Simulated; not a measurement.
**CH₇BOSi: geometry optimisation**

The task: find the minimum of CH₇BOSi nearest to the start.

Computed with an electronic-structure code. Level: RKS r2SCAN0-D4/def2-TZVP.

### 1 Starting geometry

SMILES `B[SiH2]CO`, 11 atoms, charge 0, spin multiplicity 1.

Atoms are counted from 1 here; the program's logs count them from 0.

Bond lengths: B1–Si2 2.013 Å, B1–H5 1.219 Å, B1–H6 1.218 Å, Si2–C3 1.911 Å, Si2–H7 1.508 Å, Si2–H8 1.515 Å, C3–O4 1.419 Å, C3–H9 1.121 Å, C3–H10 1.120 Å, O4–H11 0.975 Å. Angles: Si2–B1–H5 122.5°, Si2–B1–H6 120.7°, H5–B1–H6 116.8°, B1–Si2–C3 113.7°, B1–Si2–H7 112.7°, B1–Si2–H8 104.8°, C3–Si2–H7 109.8°, C3–Si2–H8 108.7°, H7–Si2–H8 106.7°, Si2–C3–O4 109.0°, Si2–C3–H9 107.5°, Si2–C3–H10 108.0°, O4–C3–H9 113.3°, O4–C3–H10 113.0°, H9–C3–H10 105.8°, C3–O4–H11 107.8°.

As a file:

```xyz
11

B    -0.95135    1.93332   -0.08215
Si   -0.39144    0.16166    0.69337
C     0.72161   -0.86809   -0.46911
O     0.98807   -2.12237    0.13896
H    -0.88874    2.17446   -1.27545
H    -1.42395    2.80135    0.62968
H     0.26867    0.30020    2.04224
H    -1.68826   -0.58986    0.91728
H     0.19017   -0.95680   -1.45182
H     1.64954   -0.27510   -0.67605
H     1.59099   -2.61587   -0.44636
```

### 2 Relaxation

Contents of input.yaml:

```yaml
crystal:
  periodic: [false, false, false]
  atoms:
    - { symbol: B, position_ang: [-0.951352, 1.933323, -0.082146] }
    - { symbol: Si, position_ang: [-0.39144, 0.161663, 0.693374] }
    - { symbol: C, position_ang: [0.721613, -0.868091, -0.469107] }
    - { symbol: O, position_ang: [0.988067, -2.122369, 0.138961] }
    - { symbol: H, position_ang: [-0.888743, 2.174456, -1.275452] }
    - { symbol: H, position_ang: [-1.423948, 2.801353, 0.629676] }
    - { symbol: H, position_ang: [0.268671, 0.300201, 2.042242] }
    - { symbol: H, position_ang: [-1.688263, -0.589856, 0.917279] }
    - { symbol: H, position_ang: [0.190169, -0.956801, -1.451823] }
    - { symbol: H, position_ang: [1.649543, -0.275105, -0.676046] }
    - { symbol: H, position_ang: [1.590985, -2.615875, -0.446359] }
basis:
  gaussian: { orbitals: def2-TZVP }
hamiltonian:
  xc: { name: r2SCAN0 }
  dispersion: d4
output:
  forces: true
relax:
  f_tol: 0.003
  max_steps: 120
```

Run with:

```sh
$ dft run input.yaml --threads 1 --pin off --max-ram 2560MiB --backend cpu --events-out ev --progress --plain --runs-dir out
```

The log of the run:

```text
Warning: RAYON_NUM_THREADS=1 ignored (pool sized by the plan → 1); use --threads N
The last accepted step is kept in <dir> (removed where the run ends without a failure and the disk answers)
Engine: dft, x86_64-unknown-linux-gnu
Functional definition: r2SCAN0
  parameter a = 0.25
  parameter k0 = 0.174
  parameter k1 = 0.065
  parameter a1 = 4.9479
  exchange = (1 - a)*r2scan_x(k0 = k0, k1 = k1, a1 = a1) + a*exact_x
  correlation = r2scan_c
1076 factors; their error is unknown
mean field evaluation 1: about -11744.2559 eV, gradient 4.6e1 eV
mean field evaluation 2: about -11742.2076 eV, gradient 5.8e1 eV
mean field evaluation 4: about -11748.5637 eV, gradient 2.4e0 eV
mean field evaluation 8: about -11748.5787 eV, gradient 2.0e-2 eV
mean field evaluation 16: about -11748.6063 eV, gradient 1.6e-5 eV
mean field -11748.60634337 eV, -431.7533196276 hartree, gradient 1.6e-5 eV, S^2 0.000000; 0 other end points of the search recorded, 0 dependent functions left out
the calculation of the forces begins
reference -11748.60635517 eV, -431.7533200610 hartree; 20, 20 occupied and 152, 152 virtual orbitals, 1076 factors
relax step   1: F+E_penalty+E_count = -11748.65936109 eV  Δ(F+E_penalty+E_count) = +0.000e0 eV  max|allowed force component| = 8.664e-1 eV/Å  Δτ_max = 0.0000 Å  (27 SCF iters, accepted)
these checks for a lower state are left out or cut short: starts, cluster_reference, orbital_swaps, neighbouring_geometries, increment
1076 factors; their error is unknown
mean field -11748.66965457 eV, -431.7556462712 hartree, gradient 1.7e-5 eV, S^2 0.000000; 0 other end points of the search recorded, 0 dependent functions left out
the calculation of the forces begins
reference -11748.66966631 eV, -431.7556467025 hartree; 20, 20 occupied and 152, 152 virtual orbitals, 1076 factors
relax step   2: F+E_penalty+E_count = -11748.72277739 eV  Δ(F+E_penalty+E_count) = -6.342e-2 eV  max|allowed force component| = 2.382e-1 eV/Å  Δτ_max = 0.0330 Å  (31 SCF iters, accepted)
these checks for a lower state are left out or cut short: starts, cluster_reference, orbital_swaps, neighbouring_geometries, increment
1076 factors; their error is unknown
mean field -11748.67439097 eV, -431.7558203306 hartree, gradient 1.7e-5 eV, S^2 0.000000; 0 other end points of the search recorded, 0 dependent functions left out
the calculation of the forces begins
reference -11748.67440268 eV, -431.7558207609 hartree; 20, 20 occupied and 152, 152 virtual orbitals, 1076 factors
relax step   3: F+E_penalty+E_count = -11748.72754538 eV  Δ(F+E_penalty+E_count) = -4.768e-3 eV  max|allowed force component| = 1.445e-1 eV/Å  Δτ_max = 0.0223 Å  (31 SCF iters, accepted)
these checks for a lower state are left out or cut short: starts, cluster_reference, orbital_swaps, neighbouring_geometries, increment
1076 factors; their error is unknown
mean field evaluation 32: about -11748.6436 eV, gradient 8.2e-1 eV
mean field -11748.67558630 eV, -431.7558642581 hartree, gradient 1.7e-5 eV, S^2 0.000000; 0 other end points of the search recorded, 0 dependent functions left out
the calculation of the forces begins
reference -11748.67559801 eV, -431.7558646884 hartree; 20, 20 occupied and 152, 152 virtual orbitals, 1076 factors
relax step   4: F+E_penalty+E_count = -11748.72876304 eV  Δ(F+E_penalty+E_count) = -1.218e-3 eV  max|allowed force component| = 4.995e-2 eV/Å  Δτ_max = 0.0168 Å  (31 SCF iters, accepted)
these checks for a lower state are left out or cut short: starts, cluster_reference, orbital_swaps, neighbouring_geometries, increment
1076 factors; their error is unknown
mean field -11748.67625800 eV, -431.7558889426 hartree, gradient 1.7e-5 eV, S^2 0.000000; 0 other end points of the search recorded, 0 dependent functions left out
the calculation of the forces begins
reference -11748.67626971 eV, -431.7558893732 hartree; 20, 20 occupied and 152, 152 virtual orbitals, 1076 factors
relax step   5: F+E_penalty+E_count = -11748.72942007 eV  Δ(F+E_penalty+E_count) = -6.570e-4 eV  max|allowed force component| = 4.922e-2 eV/Å  Δτ_max = 0.0486 Å  (30 SCF iters, accepted)
these checks for a lower state are left out or cut short: starts, cluster_reference, orbital_swaps, neighbouring_geometries, increment
1076 factors; their error is unknown
mean field -11748.67692362 eV, -431.7559134039 hartree, gradient 1.7e-5 eV, S^2 0.000000; 0 other end points of the search recorded, 0 dependent functions left out
the calculation of the forces begins
reference -11748.67693534 eV, -431.7559138344 hartree; 20, 20 occupied and 152, 152 virtual orbitals, 1076 factors
relax step   6: F+E_penalty+E_count = -11748.73008558 eV  Δ(F+E_penalty+E_count) = -6.655e-4 eV  max|allowed force component| = 1.492e-2 eV/Å  Δτ_max = 0.0455 Å  (29 SCF iters, accepted)
these checks for a lower state are left out or cut short: starts, cluster_reference, orbital_swaps, neighbouring_geometries, increment
1076 factors; their error is unknown
mean field -11748.67711366 eV, -431.7559203876 hartree, gradient 1.7e-5 eV, S^2 0.000000; 0 other end points of the search recorded, 0 dependent functions left out
the calculation of the forces begins
reference -11748.67712538 eV, -431.7559208182 hartree; 20, 20 occupied and 152, 152 virtual orbitals, 1076 factors
relax step   7: F+E_penalty+E_count = -11748.73026965 eV  Δ(F+E_penalty+E_count) = -1.841e-4 eV  max|allowed force component| = 8.405e-2 eV/Å  Δτ_max = 0.0741 Å  (30 SCF iters, accepted)
these checks for a lower state are left out or cut short: starts, cluster_reference, orbital_swaps, neighbouring_geometries, increment
1076 factors; their error is unknown
mean field evaluation 64: about -11748.6773 eV, gradient 4.6e-3 eV
mean field -11748.67731251 eV, -431.7559276954 hartree, gradient 1.7e-5 eV, S^2 0.000000; 0 other end points of the search recorded, 0 dependent functions left out
the calculation of the forces begins
reference -11748.67732423 eV, -431.7559281259 hartree; 20, 20 occupied and 152, 152 virtual orbitals, 1076 factors
relax step   8: F+E_penalty+E_count = -11748.73047009 eV  Δ(F+E_penalty+E_count) = -2.004e-4 eV  max|allowed force component| = 3.971e-2 eV/Å  Δτ_max = 0.0103 Å  (31 SCF iters, accepted)
these checks for a lower state are left out or cut short: starts, cluster_reference, orbital_swaps, neighbouring_geometries, increment
1076 factors; their error is unknown
mean field -11748.67746118 eV, -431.7559331588 hartree, gradient 1.7e-5 eV, S^2 0.000000; 0 other end points of the search recorded, 0 dependent functions left out
the calculation of the forces begins
reference -11748.67747290 eV, -431.7559335894 hartree; 20, 20 occupied and 152, 152 virtual orbitals, 1076 factors
relax step   9: F+E_penalty+E_count = -11748.73061234 eV  Δ(F+E_penalty+E_count) = -1.423e-4 eV  max|allowed force component| = 2.200e-2 eV/Å  Δτ_max = 0.0225 Å  (30 SCF iters, accepted)
these checks for a lower state are left out or cut short: starts, cluster_reference, orbital_swaps, neighbouring_geometries, increment
1076 factors; their error is unknown
mean field -11748.67756047 eV, -431.7559368077 hartree, gradient 1.7e-5 eV, S^2 0.000000; 0 other end points of the search recorded, 0 dependent functions left out
the calculation of the forces begins
reference -11748.67757219 eV, -431.7559372383 hartree; 20, 20 occupied and 152, 152 virtual orbitals, 1076 factors
relax step  10: F+E_penalty+E_count = -11748.73070959 eV  Δ(F+E_penalty+E_count) = -9.725e-5 eV  max|allowed force component| = 1.822e-2 eV/Å  Δτ_max = 0.0273 Å  (30 SCF iters, accepted)
these checks for a lower state are left out or cut short: starts, cluster_reference, orbital_swaps, neighbouring_geometries, increment
1076 factors; their error is unknown
mean field -11748.67715761 eV, -431.7559220027 hartree, gradient 1.8e-5 eV, S^2 0.000000; 0 other end points of the search recorded, 0 dependent functions left out
the calculation of the forces begins
reference -11748.67716933 eV, -431.7559224334 hartree; 20, 20 occupied and 152, 152 virtual orbitals, 1076 factors
relax step  11: F+E_penalty+E_count = -11748.73029945 eV  Δ(F+E_penalty+E_count) = +4.101e-4 eV  max|allowed force component| = 8.486e-2 eV/Å  Δτ_max = 0.0899 Å  (30 SCF iters, rejected (line search))
these checks for a lower state are left out or cut short: starts, cluster_reference, orbital_swaps, neighbouring_geometries, increment
1076 factors; their error is unknown
mean field -11748.67761340 eV, -431.7559387528 hartree, gradient 1.7e-5 eV, S^2 0.000000; 0 other end points of the search recorded, 0 dependent functions left out
the calculation of the forces begins
reference -11748.67762512 eV, -431.7559391833 hartree; 20, 20 occupied and 152, 152 virtual orbitals, 1076 factors
relax step  12: F+E_penalty+E_count = -11748.73075985 eV  Δ(F+E_penalty+E_count) = -5.026e-5 eV  max|allowed force component| = 3.299e-2 eV/Å  Δτ_max = 0.0442 Å  (30 SCF iters, accepted)
these checks for a lower state are left out or cut short: starts, cluster_reference, orbital_swaps, neighbouring_geometries, increment
1076 factors; their error is unknown
mean field evaluation 96: about -11748.6468 eV, gradient 1.9e-3 eV
mean field -11748.67767813 eV, -431.7559411314 hartree, gradient 1.7e-5 eV, S^2 0.000000; 0 other end points of the search recorded, 0 dependent functions left out
the calculation of the forces begins
reference -11748.67768984 eV, -431.7559415619 hartree; 20, 20 occupied and 152, 152 virtual orbitals, 1076 factors
relax step  13: F+E_penalty+E_count = -11748.73082431 eV  Δ(F+E_penalty+E_count) = -6.446e-5 eV  max|allowed force component| = 2.497e-2 eV/Å  Δτ_max = 0.0170 Å  (30 SCF iters, accepted)
these checks for a lower state are left out or cut short: starts, cluster_reference, orbital_swaps, neighbouring_geometries, increment
1076 factors; their error is unknown
mean field -11748.67769657 eV, -431.7559418090 hartree, gradient 1.7e-5 eV, S^2 0.000000; 0 other end points of the search recorded, 0 dependent functions left out
the calculation of the forces begins
reference -11748.67770828 eV, -431.7559422396 hartree; 20, 20 occupied and 152, 152 virtual orbitals, 1076 factors
relax step  14: F+E_penalty+E_count = -11748.73084357 eV  Δ(F+E_penalty+E_count) = -1.926e-5 eV  max|allowed force component| = 1.436e-2 eV/Å  Δτ_max = 0.0008 Å  (32 SCF iters, accepted)
these checks for a lower state are left out or cut short: starts, cluster_reference, orbital_swaps, neighbouring_geometries, increment
1076 factors; their error is unknown
mean field -11748.67771660 eV, -431.7559425452 hartree, gradient 1.7e-5 eV, S^2 0.000000; 0 other end points of the search recorded, 0 dependent functions left out
the calculation of the forces begins
reference -11748.67772831 eV, -431.7559429757 hartree; 20, 20 occupied and 152, 152 virtual orbitals, 1076 factors
relax step  15: F+E_penalty+E_count = -11748.73086447 eV  Δ(F+E_penalty+E_count) = -2.091e-5 eV  max|allowed force component| = 6.823e-3 eV/Å  Δτ_max = 0.0056 Å  (31 SCF iters, accepted)
these checks for a lower state are left out or cut short: starts, cluster_reference, orbital_swaps, neighbouring_geometries, increment
1076 factors; their error is unknown
mean field -11748.67772497 eV, -431.7559428528 hartree, gradient 1.7e-5 eV, S^2 0.000000; 0 other end points of the search recorded, 0 dependent functions left out
the calculation of the forces begins
reference -11748.67773668 eV, -431.7559432833 hartree; 20, 20 occupied and 152, 152 virtual orbitals, 1076 factors
relax step  16: F+E_penalty+E_count = -11748.73087439 eV  Δ(F+E_penalty+E_count) = -9.915e-6 eV  max|allowed force component| = 4.212e-3 eV/Å  Δτ_max = 0.0097 Å  (31 SCF iters, accepted)
these checks for a lower state are left out or cut short: starts, cluster_reference, orbital_swaps, neighbouring_geometries, increment
1076 factors; their error is unknown
mean field evaluation 128: about -11748.6777 eV, gradient 1.7e-5 eV
mean field -11748.67773078 eV, -431.7559430666 hartree, gradient 1.7e-5 eV, S^2 0.000000; 0 other end points of the search recorded, 0 dependent functions left out
the calculation of the forces begins
reference -11748.67774250 eV, -431.7559434970 hartree; 20, 20 occupied and 152, 152 virtual orbitals, 1076 factors
relax step  17: F+E_penalty+E_count = -11748.73088327 eV  Δ(F+E_penalty+E_count) = -8.885e-6 eV  max|allowed force component| = 6.563e-3 eV/Å  Δτ_max = 0.0216 Å  (30 SCF iters, accepted)
these checks for a lower state are left out or cut short: starts, cluster_reference, orbital_swaps, neighbouring_geometries, increment
1076 factors; their error is unknown
mean field -11748.67773219 eV, -431.7559431181 hartree, gradient 1.7e-5 eV, S^2 0.000000; 0 other end points of the search recorded, 0 dependent functions left out
the calculation of the forces begins
reference -11748.67774390 eV, -431.7559435486 hartree; 20, 20 occupied and 152, 152 virtual orbitals, 1076 factors
relax step  18: F+E_penalty+E_count = -11748.73088477 eV  Δ(F+E_penalty+E_count) = -1.500e-6 eV  max|allowed force component| = 2.807e-3 eV/Å  Δτ_max = 0.0004 Å  (31 SCF iters, accepted)
1076 factors; their error is unknown
mean field -11748.67773219 eV, -431.7559431181 hartree, gradient 1.7e-5 eV, S^2 0.000000; 1 other end points of the search recorded, 0 dependent functions left out
the calculation of the forces begins
reference -11748.67774390 eV, -431.7559435486 hartree; 20, 20 occupied and 152, 152 virtual orbitals, 1076 factors
Total energy: -11748.73089649 eV, -431.7578968700 hartree
Atom 0 at    -0.937546     1.923198    -0.085096 Å, force     0.000813     0.000789    -0.002283 eV/Å
Atom 1 at    -0.408547     0.147011     0.686387 Å, force    -0.000198     0.000486     0.000687 eV/Å
Atom 2 at     0.679250    -0.861236    -0.476826 Å, force    -0.000068    -0.000659     0.000374 eV/Å
Atom 3 at     1.006800    -2.093170     0.138845 Å, force    -0.000108     0.000800    -0.000448 eV/Å
Atom 4 at    -0.600770     2.298417    -1.165872 Å, force    -0.000882    -0.000945     0.002807 eV/Å
Atom 5 at    -1.624826     2.661084     0.550185 Å, force    -0.000083     0.000150    -0.000191 eV/Å
Atom 6 at     0.315233     0.378274     1.963379 Å, force    -0.000414    -0.000262    -0.000761 eV/Å
Atom 7 at    -1.641147    -0.621297     1.000280 Å, force     0.000628     0.000049    -0.000048 eV/Å
Atom 8 at     0.142451    -1.011855    -1.420141 Å, force     0.000418     0.000126    -0.000121 eV/Å
Atom 9 at     1.576018    -0.278473    -0.715285 Å, force    -0.000046    -0.000040    -0.000298 eV/Å
Atom 10 at     1.558385    -2.599053    -0.455257 Å, force    -0.000060    -0.000492     0.000282 eV/Å
Dipole moment:     0.162333     0.049431    -0.380858 e Å
```

It took 3.8 min on 1 thread of Intel Xeon Platinum 8259CL at 2.50GHz (Skylake/Cascade Lake), shared host; peak memory 0.44 GiB.

Energy and force along the way:

```csv
step,energy from step 1 (eV),largest force component (eV/Å)
1,0.0000,0.8664
2,-0.0634,0.2382
3,-0.0682,0.1445
4,-0.0694,0.0499
5,-0.0701,0.0492
6,-0.0707,0.0149
7,-0.0709,0.0841
8,-0.0711,0.0397
9,-0.0713,0.0220
10,-0.0713,0.0182
11,-0.0709,0.0849
12,-0.0714,0.0330
13,-0.0715,0.0250
14,-0.0715,0.0144
15,-0.0715,0.0068
16,-0.0715,0.0042
17,-0.0715,0.0066
18,-0.0715,0.0028
```

Bonds that changed most:

```csv
bond,before (Å),after (Å),change (Å)
Si2–H8,1.515,1.486,-0.029
B1–H5,1.219,1.193,-0.026
B1–H6,1.218,1.192,-0.026
Si2–C3,1.911,1.885,-0.026
C3–H9,1.121,1.096,-0.025
C3–H10,1.120,1.096,-0.025
Si2–H7,1.508,1.486,-0.022
O4–H11,0.975,0.956,-0.019
```

### 3 What came out

| quantity | value |
| --- | --- |
| energy gained | 0.0715 eV |
| root mean square move | 0.141 Å |
| dipole moment | 2.00 D |

What this shows: Bond lengths: B1–Si2 2.007 Å, B1–H5 1.193 Å, B1–H6 1.192 Å, Si2–C3 1.885 Å, Si2–H7 1.486 Å, Si2–H8 1.486 Å, C3–O4 1.416 Å, C3–H9 1.096 Å, C3–H10 1.096 Å, O4–H11 0.956 Å. Angles: Si2–B1–H5 123.5°, Si2–B1–H6 119.7°, H5–B1–H6 116.8°, B1–Si2–C3 112.8°, B1–Si2–H7 108.7°, B1–Si2–H8 108.7°, C3–Si2–H7 109.4°, C3–Si2–H8 109.4°, H7–Si2–H8 107.6°, Si2–C3–O4 109.3°, Si2–C3–H9 108.8°, Si2–C3–H10 108.8°, O4–C3–H9 111.6°, O4–C3–H10 111.6°, H9–C3–H10 106.7°, C3–O4–H11 108.9°. No frequencies were computed here.
